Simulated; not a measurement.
# In: one candidate structure, part 3 of 3

Aim: relax In from this start, alpha-boron type (R-3m, No. 166), and see where it ends.

DFT PBE, scalar-relativistic, plane waves, PAW.

## 4. The relaxation

Contents of input.yaml:

```yaml
crystal:
  lattice:
    - [4.0602123218, 2.3441646769, 7.1880630633]
    - [-4.0602123218, 2.3441646769, 7.1880630633]
    - [0.0, -4.6883293539, 7.1880630633]
  atoms:
    - { symbol: In, position: [0.0199954737, 0.641538276, 0.0199954737] }
    - { symbol: In, position: [0.0199954737, 0.0199954737, 0.641538276] }
    - { symbol: In, position: [0.641538276, 0.0199954737, 0.0199954737] }
    - { symbol: In, position: [0.9800045263, 0.358461724, 0.9800045263] }
    - { symbol: In, position: [0.358461724, 0.9800045263, 0.9800045263] }
    - { symbol: In, position: [0.9800045263, 0.9800045263, 0.358461724] }
    - { symbol: In, position: [0.2339998916, 0.6130768011, 0.2339998916] }
    - { symbol: In, position: [0.2339998916, 0.2339998916, 0.6130768011] }
    - { symbol: In, position: [0.6130768011, 0.2339998916, 0.2339998916] }
    - { symbol: In, position: [0.7660001084, 0.3869231989, 0.7660001084] }
    - { symbol: In, position: [0.3869231989, 0.7660001084, 0.7660001084] }
    - { symbol: In, position: [0.7660001084, 0.7660001084, 0.3869231989] }
basis:
  ecutwfc: 420
kpoints:
  mp_grid: { grid: [6, 6, 6] }
hamiltonian:
  xc: pbe
scf:
  occupations: { method: gaussian, width: 0.1 }
output:
  forces: true
  stress: true
  eigenvalues: true
relax:
  adjacent_minimum: "off"
  f_tol: 0.01
  max_steps: 80
  cell: { stress_tol: 0.05 }
```

Standard output:

```text
Warning: RAYON_NUM_THREADS=1 ignored (pool sized by the plan → 1); use --threads N
Engine: dft, x86_64-unknown-linux-gnu
Pseudopotentials: kind: paw
Pseudopotential: In, paw, valence charge 13, recommended cutoff 420 eV (normal), In.paw
Functional definition: PBE
  parameter kappa = 0.804
  parameter beta = 0.06672455060314922
  exchange = pbe_x(kappa = kappa, mu = beta*pi^2/3)
  correlation = pbe_c(beta = beta)
Crystal: 12 atoms, lattice volume = 410.488 Å³
Basis set: ecut = 420 eV, 8017 PW (Γ), exchange–correlation on 120×120×120 points (8 copies of the dense FFT grid, shifted against one another)
Bands: 94, of which v1, the nominal top of the filled ones, is band 78 counted from 1 (77 counted from 0)
Symmetry: 12 space group operations
Space group: R-3m (ITA 166), of the structure as read, at distance tolerance 7.4e-5 Å
k-points: 32 of 216
Non-local potential: In, projectors of the file, l = 0: 2, l = 1: 2, l = 2: 2, l = 3: 2
PAW form: soft (Blöchl's): semilocal exchange-correlation on the pseudo side does not see the compensation charge
PAW one-centre angular grid: In, 590 points (default); XC on 64 Gauss nodes
Initial density: superposition of atomic densities (neutral atoms: chi_scale 0, normalization atom), corrected by the library's trained network
Initial wavefunctions: pseudopotential atomic-orbital guess
Functional: x = pbe(κ = 0.804, μ = 0.2195149727645171), c = pbe(β = 0.06672455060314922)
SCF iter   1: F=—  HF=-67172.519624 eV  |F-HF|=—  |Δ(HF+E_count)|=         —  Δρ=2.33e-3  dr2=8.19e-2  ethr=1.77e-3  ⟨swp⟩=6.2  Hψ=12059  notcnv=0  defer=11
preconditioner: auto → LDOS  [metal: Δε(μ)=0.022 eV  Ē_g=14.558 eV  σ=0.100 eV  W_gap=0.12  n_scr=76 (ndim 8)  ℏωp=22.9 eV  f_vac=0.126  D(μ)=6.64/eV (n_scr^D=32)  β→1.0]
SCF iter   2: F=—  HF=-67172.497256 eV  |F-HF|=—  |Δ(HF+E_count)|=   2.24e-2  Δρ=1.40e-3  dr2=1.17e-2  ethr=5.25e-5  ⟨swp⟩=2.0  Hψ=6136  notcnv=0  defer=129
SCF iter   3: F=—  HF=-67172.496903 eV  |F-HF|=—  |Δ(HF+E_count)|=   3.53e-4  Δρ=7.57e-4  dr2=4.39e-3  ethr=7.47e-6  ⟨swp⟩=2.0  Hψ=5211  notcnv=0  defer=129
SCF iter   4: F=—  HF=-67172.495931 eV  |F-HF|=—  |Δ(HF+E_count)|=   9.72e-4  Δρ=2.61e-4  dr2=5.77e-4  ethr=2.81e-6  ⟨swp⟩=2.0  Hψ=5179  notcnv=0  defer=129
SCF iter   5: F=—  HF=-67172.495797 eV  |F-HF|=—  |Δ(HF+E_count)|=   1.34e-4  Δρ=6.64e-5  dr2=3.49e-5  ethr=3.70e-7  ⟨swp⟩=2.0  Hψ=5205  notcnv=0  defer=129
SCF iter   6: F=—  HF=-67172.495639 eV  |F-HF|=—  |Δ(HF+E_count)|=   1.58e-4  Δρ=9.57e-6  dr2=3.86e-7  ethr=2.24e-8  ⟨swp⟩=2.0  Hψ=5218  notcnv=0  defer=126
SCF iter   7: F=-67172.495639 eV  HF=-67172.495639 eV  |F-HF|=2.34e-8  |Δ(HF+E_count)|=   2.30e-7  Δρ=2.93e-6  dr2=3.78e-8  ethr=6.41e-11  ⟨swp⟩=11.3  Hψ=14449  notcnv=0
SCF 1 converged in 7 iterations: F = -67172.495639 eV  dr2 = 3.78e-8
relax step   1: F+E_penalty+E_count = -67172.49563897 eV  Δ(F+E_penalty+E_count) = +0.000e0 eV  max|allowed force component| = 6.663e-2 eV/Å  Δτ_max = 0.0000 Å  P = +0.540 GPa  Ω = 410.488 Å³  (7 SCF iters, dr2 threshold 1.00e-7 eV, accepted)
Crystal: 12 atoms, lattice volume = 418.882 Å³
Basis set: ecut = 420 eV, 8227 PW (Γ), exchange–correlation on 120×120×120 points (8 copies of the dense FFT grid, shifted against one another)
Initial density: handed on by an earlier stage of this run
Initial wavefunctions: those handed on with the density
iter 1 solved again at ethr=1.71e-6 eV; its pass at ethr=3.10e-3 eV (dr2=2.67e-3 eV) is discarded
SCF iter   1: F=—  HF=-67172.513950 eV  |F-HF|=—  |Δ(HF+E_count)|=         —  Δρ=8.56e-4  dr2=2.81e-3  ethr=1.71e-6  ⟨swp⟩=2.2  Hψ=16733  notcnv=0
preconditioner: auto → LDOS  [metal: Δε(μ)=0.023 eV  Ē_g=14.518 eV  σ=0.100 eV  W_gap=0.13  n_scr=76 (ndim 8)  ℏωp=22.7 eV  f_vac=0.127  D(μ)=6.17/eV (n_scr^D=26)  β→1.0]
SCF iter   2: F=—  HF=-67172.514051 eV  |F-HF|=—  |Δ(HF+E_count)|=   1.01e-4  Δρ=5.26e-4  dr2=1.53e-3  ethr=1.71e-6  ⟨swp⟩=2.0  Hψ=5506  notcnv=0
SCF iter   3: F=—  HF=-67172.513675 eV  |F-HF|=—  |Δ(HF+E_count)|=   3.76e-4  Δρ=1.59e-4  dr2=2.31e-4  ethr=9.83e-7  ⟨swp⟩=2.0  Hψ=5506  notcnv=0
SCF iter   4: F=—  HF=-67172.513493 eV  |F-HF|=—  |Δ(HF+E_count)|=   1.82e-4  Δρ=5.41e-5  dr2=1.51e-5  ethr=1.48e-7  ⟨swp⟩=2.0  Hψ=5491  notcnv=0
SCF iter   5: F=—  HF=-67172.513489 eV  |F-HF|=—  |Δ(HF+E_count)|=   3.32e-6  Δρ=1.34e-5  dr2=1.29e-6  ethr=9.67e-9  ⟨swp⟩=2.0  Hψ=5488  notcnv=0
SCF iter   6: F=-67172.513489 eV  HF=-67172.513489 eV  |F-HF|=1.28e-8  |Δ(HF+E_count)|=   5.17e-8  Δρ=2.23e-6  dr2=2.41e-8  ethr=6.31e-10  ⟨swp⟩=6.9  Hψ=11739  notcnv=0
SCF 2 converged in 6 iterations: F = -67172.513489 eV  dr2 = 2.41e-8
relax step   2: F+E_penalty+E_count = -67172.51348946 eV  Δ(F+E_penalty+E_count) = -1.785e-2 eV  max|allowed force component| = 3.588e-2 eV/Å  Δτ_max = 0.0214 Å  P = -0.040 GPa  Ω = 418.882 Å³  energy of the carried Pulay correction = -1.648e-3 eV  (6 SCF iters, dr2 threshold 9.85e-7 eV, accepted)
Crystal: 12 atoms, lattice volume = 418.787 Å³
iter 1 solved again at ethr=8.68e-8 eV; its pass at ethr=3.10e-3 eV (dr2=1.35e-4 eV) is discarded
SCF iter   1: F=—  HF=-67172.514417 eV  |F-HF|=—  |Δ(HF+E_count)|=         —  Δρ=1.99e-4  dr2=1.42e-4  ethr=8.68e-8  ⟨swp⟩=3.0  Hψ=14021  notcnv=0
preconditioner: auto → LDOS  [metal: Δε(μ)=0.040 eV  Ē_g=14.514 eV  σ=0.100 eV  W_gap=0.22  n_scr=76 (ndim 8)  ℏωp=22.7 eV  f_vac=0.126  D(μ)=6.15/eV (n_scr^D=26)  β→1.0]
SCF iter   2: F=—  HF=-67172.514436 eV  |F-HF|=—  |Δ(HF+E_count)|=   1.86e-5  Δρ=1.36e-4  dr2=1.29e-4  ethr=8.68e-8  ⟨swp⟩=2.0  Hψ=5508  notcnv=0
SCF iter   3: F=—  HF=-67172.514400 eV  |F-HF|=—  |Δ(HF+E_count)|=   3.56e-5  Δρ=2.38e-5  dr2=4.08e-6  ethr=8.24e-8  ⟨swp⟩=2.0  Hψ=5506  notcnv=0
SCF iter   4: F=—  HF=-67172.514246 eV  |F-HF|=—  |Δ(HF+E_count)|=   1.54e-4  Δρ=5.55e-6  dr2=1.85e-7  ethr=2.62e-9  ⟨swp⟩=3.0  Hψ=5605  notcnv=0
SCF iter   5: F=-67172.514246 eV  HF=-67172.514246 eV  |F-HF|=2.29e-8  |Δ(HF+E_count)|=   2.90e-8  Δρ=2.47e-6  dr2=3.44e-8  ethr=5.16e-11  ⟨swp⟩=6.8  Hψ=11022  notcnv=0
SCF 3 converged in 5 iterations: F = -67172.514246 eV  dr2 = 3.44e-8
relax step   3: F+E_penalty+E_count = -67172.51424602 eV  Δ(F+E_penalty+E_count) = -7.566e-4 eV  max|allowed force component| = 9.203e-3 eV/Å  Δτ_max = 0.0052 Å  P = -0.013 GPa  Ω = 418.787 Å³  energy of the carried Pulay correction = -1.629e-3 eV  (5 SCF iters, dr2 threshold 8.04e-8 eV, accepted)
Initial wavefunctions: pseudopotential atomic-orbital guess (no wavefunctions were taken with the density)
iter 1 solved again at ethr=2.03e-7 eV; its pass at ethr=3.10e-3 eV (dr2=3.16e-4 eV) is discarded
SCF iter   1: F=—  HF=-67172.515808 eV  |F-HF|=—  |Δ(HF+E_count)|=         —  Δρ=3.49e-5  dr2=9.32e-7  ethr=2.03e-7  ⟨swp⟩=3.0  Hψ=20237  notcnv=0
SCF iter   2: F=—  HF=-67172.515856 eV  |F-HF|=—  |Δ(HF+E_count)|=   4.80e-5  Δρ=1.38e-5  dr2=5.37e-7  ethr=5.98e-10  ⟨swp⟩=2.2  Hψ=5512  notcnv=0
SCF iter   3: F=—  HF=-67172.515856 eV  |F-HF|=—  |Δ(HF+E_count)|=   2.70e-7  Δρ=3.23e-6  dr2=2.90e-8  ethr=3.44e-10  ⟨swp⟩=2.0  Hψ=5503  notcnv=0
SCF iter   4: F=—  HF=-67172.515856 eV  |F-HF|=—  |Δ(HF+E_count)|=   9.87e-9  Δρ=4.65e-7  dr2=5.90e-10  ethr=1.86e-11  ⟨swp⟩=2.0  Hψ=5463  notcnv=0
SCF iter   5: F=-67172.515856 eV  HF=-67172.515856 eV  |F-HF|=8.73e-11  |Δ(HF+E_count)|=  6.40e-10  Δρ=1.27e-7  dr2=1.15e-10  ethr=1.00e-12  ⟨swp⟩=7.1  Hψ=12500  notcnv=0
SCF 4 converged in 5 iterations: F = -67172.515856 eV  dr2 = 1.15e-10
relax step   4: F+E_penalty+E_count = -67172.51585604 eV  Δ(F+E_penalty+E_count) = -1.610e-3 eV  max|allowed force component| = 9.206e-3 eV/Å  Δτ_max = 0.0000 Å  P = -0.015 GPa  Ω = 418.787 Å³  stress off target by 3.30e-2 GPa  SCF on the basis re-selected at this cell (its energy is not comparable with the rows above)  (5 SCF iters)
basis re-selected at this cell: Δ(F+E_penalty+E_count) = -1.610e-3 eV, ΔP = -0.001 GPa vs the last step (what re-selecting the basis moved, of the pressure what is left beyond the Pulay correction that the steps carried, after the strain that the cell walked since its last selection, with what the two solves' SCF thresholds leave and, on support functions, any second-order correction that the steps lacked; it is no measure of the basis error at this ecutwfc). This SCF's stress stands 3.30e-2 GPa from its target on what of the cell is left free (relax.cell.stress_tol is 5.00e-2 GPa) and its largest allowed force component is 9.21e-3 eV/Å (relax.f_tol is 1.00e-2 eV/Å): within both
SCF converged after 5 iterations
Free energy (F): -67172.515856 eV
Harris-Foulkes:  -67172.515856 eV  (|F-HF|=8.73e-11)
Internal energy: -67172.485095 eV  (E = F + TS)
E sigma→0 (E₀):  -67172.500475 eV
Entropy (-TS):   -0.030761 eV (-2.563 meV/atom)
Fermi energy:    6.402148 eV
--- Per-component energies (eV) ---
  E_band       = -843.923495
  E_kinetic    = 2897.263031
  E_local      = -17547.496066  (includes V_loc(G=0)·N_el)
  E_nonlocal   = 4392.412831
  E_hartree    = 7104.021828
  E_xc         = -2584.705285
  E_vxc        = -1190.957066  (∫ρ·V_xc dr)
  E_paw        = -49834.906275  (= ΣΔE_a)
  E_vpaw       = -3603.189962  (= ΣTr[D̂ρ^β])
  E_aug_tail   = 0.000305  (compensation charges beyond the density's cutoff)
  E_ewald      = -11599.075462
  E_smearing   = -0.030761  (= −TS)
  E_closure    = 0.000000  (closes the sum)
  Σ components = -67172.515856   (vs F -67172.515856, Δ=0.00e0)
--- Forces (eV/Å), atoms counted from 1 ---
  atom   1  In     0.00390136    -0.00225245    -0.00920620
  atom   2  In    -0.00000000     0.00450490    -0.00920620
  atom   3  In    -0.00390136    -0.00225245    -0.00920620
  atom   4  In    -0.00390136     0.00225245     0.00920620
  atom   5  In     0.00390136     0.00225245     0.00920620
  atom   6  In     0.00000000    -0.00450490     0.00920620
  atom   7  In     0.00405382    -0.00234047    -0.00230545
  atom   8  In     0.00000000     0.00468094    -0.00230545
  atom   9  In    -0.00405382    -0.00234047    -0.00230545
  atom  10  In    -0.00405382     0.00234047     0.00230545
  atom  11  In     0.00405382     0.00234047     0.00230545
  atom  12  In    -0.00000000    -0.00468094     0.00230545
  max |Σ_I F_I| component: 1.53e-17 eV/Å
--- Stress (GPa, compression-positive) ---
       -0.005271      -0.000000       0.000000
       -0.000000      -0.005271       0.000000
        0.000000       0.000000      -0.033021
  P = ⅓ Tr σ = -0.0145 GPa (-0.145 kbar)
--- Band table (eV; the first three rows and the last of 32) ---
  k-point 0: bands = ["-8.2959", "-8.2208", "-8.2208", "-8.2136", "-8.1912", "-8.1912", "-8.1842", "-8.1281", "-8.1192", "-8.1192", "-8.1106", "-8.1106", "-8.0984", "-8.0984", "-8.0976", "-8.0976", "-8.0839", "-8.0839", "-8.0773", "-8.0407", "-8.0345", "-8.0345", "-8.0229", "-7.9716", "-7.9699", "-7.9699", "-7.9634", "-7.9629", "-7.9629", "-7.9607", "-7.9221", "-7.9221", "-7.9133", "-7.9133", "-7.8823", "-7.8823", "-7.8383", "-7.8383", "-7.7919", "-7.7797", "-7.7797", "-7.7671", "-7.7324", "-7.7324", "-7.7199", "-7.7172", "-7.7172", "-7.7111", "-7.6994", "-7.6994", "-7.6977", "-7.6763", "-7.6763", "-7.6472", "-7.6384", "-7.5836", "-7.5836", "-7.5727", "-7.5603", "-7.5603", "-2.1018", "0.3644", "0.6183", "0.6183", "0.7973", "1.4470", "1.4470", "1.6643", "2.0981", "2.0981", "3.5500", "4.7240", "5.0136", "5.0136", "6.2494", "6.2494", "6.3061", "6.3603", "6.3603", "7.4355", "7.8197", "8.9003", "8.9003", "8.9116", "8.9116", "9.5457", "9.8303", "9.8303", "9.9802", "10.8233", "10.9503", "11.0999", "11.0999", "11.2874"]
  k-point 1: bands = ["-8.2854", "-8.2430", "-8.2263", "-8.2165", "-8.2076", "-8.1849", "-8.1682", "-8.1358", "-8.1325", "-8.1270", "-8.1197", "-8.1138", "-8.0991", "-8.0984", "-8.0934", "-8.0777", "-8.0754", "-8.0733", "-8.0673", "-8.0474", "-8.0309", "-8.0217", "-8.0166", "-7.9792", "-7.9774", "-7.9749", "-7.9633", "-7.9618", "-7.9558", "-7.9544", "-7.9200", "-7.9142", "-7.9123", "-7.9094", "-7.8890", "-7.8839", "-7.8348", "-7.8326", "-7.7941", "-7.7884", "-7.7845", "-7.7501", "-7.7473", "-7.7423", "-7.7316", "-7.7126", "-7.7124", "-7.7030", "-7.6973", "-7.6913", "-7.6900", "-7.6722", "-7.6713", "-7.6476", "-7.6391", "-7.5963", "-7.5870", "-7.5850", "-7.5659", "-7.5583", "-2.0193", "0.0841", "0.2644", "0.5272", "1.1190", "1.2804", "1.4730", "1.6493", "2.2621", "2.7971", "3.7603", "4.6905", "4.9179", "5.1893", "5.4397", "6.0238", "6.3812", "6.4283", "7.0071", "7.0608", "8.0465", "8.2657", "8.5687", "8.5910", "9.4596", "9.5412", "9.7867", "9.8831", "10.2095", "10.3021", "10.5156", "10.7615", "10.9662", "11.2280"]
  k-point 2: bands = ["-8.2732", "-8.2586", "-8.2408", "-8.2293", "-8.1953", "-8.1814", "-8.1709", "-8.1516", "-8.1423", "-8.1399", "-8.1196", "-8.1131", "-8.1045", "-8.0965", "-8.0963", "-8.0865", "-8.0666", "-8.0642", "-8.0579", "-8.0380", "-8.0307", "-8.0165", "-7.9920", "-7.9858", "-7.9840", "-7.9665", "-7.9565", "-7.9509", "-7.9441", "-7.9383", "-7.9193", "-7.9152", "-7.9067", "-7.9030", "-7.8960", "-7.8721", "-7.8407", "-7.8293", "-7.8073", "-7.8016", "-7.7735", "-7.7721", "-7.7545", "-7.7407", "-7.7268", "-7.7176", "-7.7125", "-7.6896", "-7.6863", "-7.6802", "-7.6753", "-7.6661", "-7.6535", "-7.6486", "-7.6399", "-7.6269", "-7.6159", "-7.5912", "-7.5824", "-7.5571", "-1.7866", "-0.5744", "0.1565", "0.3928", "0.8102", "1.4541", "1.6589", "1.9639", "2.7095", "3.5064", "4.0569", "4.4673", "4.8989", "5.1779", "5.6401", "5.7495", "6.0818", "6.5471", "6.8378", "6.9090", "7.4348", "8.1314", "8.1734", "8.8837", "8.9578", "9.0145", "9.5813", "9.6158", "9.9460", "10.2432", "10.3872", "10.4956", "10.7904", "10.8679"]
  k-point 31: bands = ["-8.2367", "-8.2356", "-8.2258", "-8.2258", "-8.1889", "-8.1889", "-8.1701", "-8.1361", "-8.1306", "-8.1306", "-8.1277", "-8.1277", "-8.1083", "-8.1014", "-8.0956", "-8.0956", "-8.0879", "-8.0636", "-8.0580", "-8.0580", "-8.0505", "-8.0505", "-8.0423", "-8.0194", "-7.9949", "-7.9949", "-7.9528", "-7.9528", "-7.9396", "-7.9204", "-7.9204", "-7.9043", "-7.8765", "-7.8765", "-7.8550", "-7.8550", "-7.8326", "-7.8290", "-7.8290", "-7.8156", "-7.8156", "-7.7882", "-7.7354", "-7.7278", "-7.7278", "-7.7173", "-7.7173", "-7.6805", "-7.6805", "-7.6774", "-7.6657", "-7.6657", "-7.6604", "-7.6536", "-7.6174", "-7.6155", "-7.6155", "-7.5898", "-7.5680", "-7.5680", "-1.8012", "-0.7522", "0.3092", "0.3092", "1.4839", "1.5164", "1.9047", "1.9047", "3.0824", "3.0824", "3.1466", "3.1466", "4.8804", "5.3066", "5.7746", "6.1707", "6.1707", "7.1546", "7.5959", "7.5959", "7.7177", "7.9649", "8.0529", "8.0529", "8.8031", "8.8031", "9.4382", "9.7877", "9.7877", "9.8538", "10.3383", "10.3938", "11.1202", "11.1202"]
--- Relaxed structure (3 steps of the walk, 3 accepted, 1 SCFs on fresh bases) ---
  F+E_penalty+E_count = -67172.51585604 eV   max|allowed force component| = 9.206e-3 eV/Å   (the final SCF, on the basis selected at the relaxed cell)
  cell:  # Å, volume = 418.7868 Å³
    - [4.102768036849236, 2.368734230480846, 7.182050825008036]
    - [-4.102768036849236, 2.368734230480846, 7.182050825008036]
    - [-2.283430529582081e-33, -4.73746846101165, 7.18205082499156]
  atoms:
    - { symbol: In, position: [0.01923911117348459, 0.6430364253201131, 0.019239111173484452] }
    - { symbol: In, position: [0.01923911117348459, 0.01923911117348459, 0.6430364253201132] }
    - { symbol: In, position: [0.6430364253201131, 0.01923911117348459, 0.019239111173484452] }
    - { symbol: In, position: [0.9807608888265155, 0.35696357467988704, 0.9807608888265156] }
    - { symbol: In, position: [0.35696357467988704, 0.9807608888265155, 0.9807608888265156] }
    - { symbol: In, position: [0.9807608888265155, 0.9807608888265155, 0.35696357467988676] }
    - { symbol: In, position: [0.23538029827806894, 0.6128260391363991, 0.23538029827806892] }
    - { symbol: In, position: [0.23538029827806892, 0.23538029827806892, 0.6128260391363991] }
    - { symbol: In, position: [0.6128260391363991, 0.23538029827806894, 0.23538029827806892] }
    - { symbol: In, position: [0.7646197017219312, 0.3871739608636009, 0.7646197017219312] }
    - { symbol: In, position: [0.3871739608636009, 0.7646197017219312, 0.7646197017219312] }
    - { symbol: In, position: [0.764619701721931, 0.764619701721931, 0.3871739608636008] }
```

Wall time 2.1 min (1 thread of an x86-64 CPU, shared host); peak memory 1.2 GiB.

Step by step:

```csv
step,energy from step 1 (eV/cell),largest force component (eV/Å),pressure (GPa),volume (Å³)
1,0.0000,0.0666,0.54,410.49
2,-0.0179,0.0359,-0.04,418.88
3,-0.0186,0.0092,-0.01,418.79
4,-0.0202,0.0092,-0.01,418.79
```

Step 1 is the start. Step 4 repeats the geometry before it on a plane-wave basis chosen anew for that cell, so its energy need not be comparable with the rows above.

Lengths and angles in the start's conventional setting:

|  | before | after | change |
| --- | --- | --- | --- |
| a (Å) | 8.120 | 8.206 | +1.0 % |
| b (Å) | 8.120 | 8.206 | +1.0 % |
| c (Å) | 21.564 | 21.546 | -0.1 % |
| volume (Å³/atom) | 34.21 | 34.90 | +2.0 % |
| shortest distance (Å) | 2.848 | 2.859 | +0.4 % |
| space group (0.01 Å) | R-3m | R-3m | same |

The run keeps the 12 symmetry operations of the start, so it could not have lowered the symmetry.

## 5. Results

What follows sums up all 3 parts. Changes of volume or cell count from the first structure of part 1.

```
           quantity                                                                        value
cell (conventional)  a = 8.206 Å, b = 8.206 Å, c = 21.546 Å, α = 90.00°, β = 90.00°, γ = 120.00°
        space group                                                               R-3m (No. 166)
             volume                                                                34.90 Å³/atom
    gap on the mesh                                                                 none (metal)
```

The space group stayed R-3m, and from the first guess the volume went from 28.09 to 34.90 Å³/atom.
